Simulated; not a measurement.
# Mn3GeC: the cost of one run

Computed with an electronic-structure code (DFT PBE, scalar-relativistic, plane waves, PAW, unless a step's input says otherwise).

### 1 The structure to begin with

It takes space group Pm-3m (No. 221, cubic). The conventional cell has a = 3.793 Å, b = 3.793 Å, c = 3.793 Å, α = 90.00°, β = 90.00°, γ = 90.00°. Mn (site symmetry 4/mmm) is surrounded by 2 C at 1.90 Å. Around Ge (site symmetry m-3m) lie 12 Mn at 2.68 Å. C (site symmetry m-3m) is surrounded by 6 Mn at 1.90 Å.

As a file:

```xyz
5
Lattice="3.7934 0.0000 0.0000 0.0000 3.7934 0.0000 0.0000 0.0000 3.7934" Properties=species:S:1:pos:R:3 pbc="T T T"
Mn    1.8967    0.0000    1.8967
Mn    0.0000    1.8967    1.8967
Mn    1.8967    1.8967    0.0000
Ge    0.0000    0.0000    0.0000
C     1.8967    1.8967    1.8967
```

The structure comes from the Materials Project (structure only).

(A quick probe on a coarse mesh, which set the mesh and smearing, is not shown.)

### 3 Relaxing cell and atoms

input.yaml

```yaml
crystal:
  lattice:
    - [3.793362, 0.0, 0.0]
    - [0.0, 3.793362, 0.0]
    - [0.0, 0.0, 3.793362]
  atoms:
    - { symbol: Mn, position: [0.5, 0.0, 0.5], spin: 0.95 }
    - { symbol: Mn, position: [0.0, 0.5, 0.5], spin: 0.95 }
    - { symbol: Mn, position: [0.5, 0.5, 0.0], spin: 0.95 }
    - { symbol: Ge, position: [0.0, 0.0, 0.0] }
    - { symbol: C, position: [0.5, 0.5, 0.5] }
basis:
  ecutwfc: 420
kpoints:
  mp_grid: { grid: [10, 10, 10] }
hamiltonian:
  xc: pbe
scf:
  occupations: { method: gaussian, width: 0.1 }
output:
  forces: true
  stress: true
  eigenvalues: true
  populations: true
  write_density: true
  write_potential: true
  elf: true
  volumetric_format: npy
magnetization:
  spin_polarized: true
relax:
  adjacent_minimum: "off"
  f_tol: 0.005
  max_steps: 80
  cell: { stress_tol: 0.05 }
```

The run is started by

```console
$ dft run input.yaml --threads 1 --pin off --max-ram 2560MiB --backend cpu --events-out ev --progress --plain --runs-dir out
```

What time and memory should one allow on 1 thread of Intel Xeon Platinum 8488C (Sapphire Rapids), shared host?

About 62 s, with a peak of 0.53 GiB.
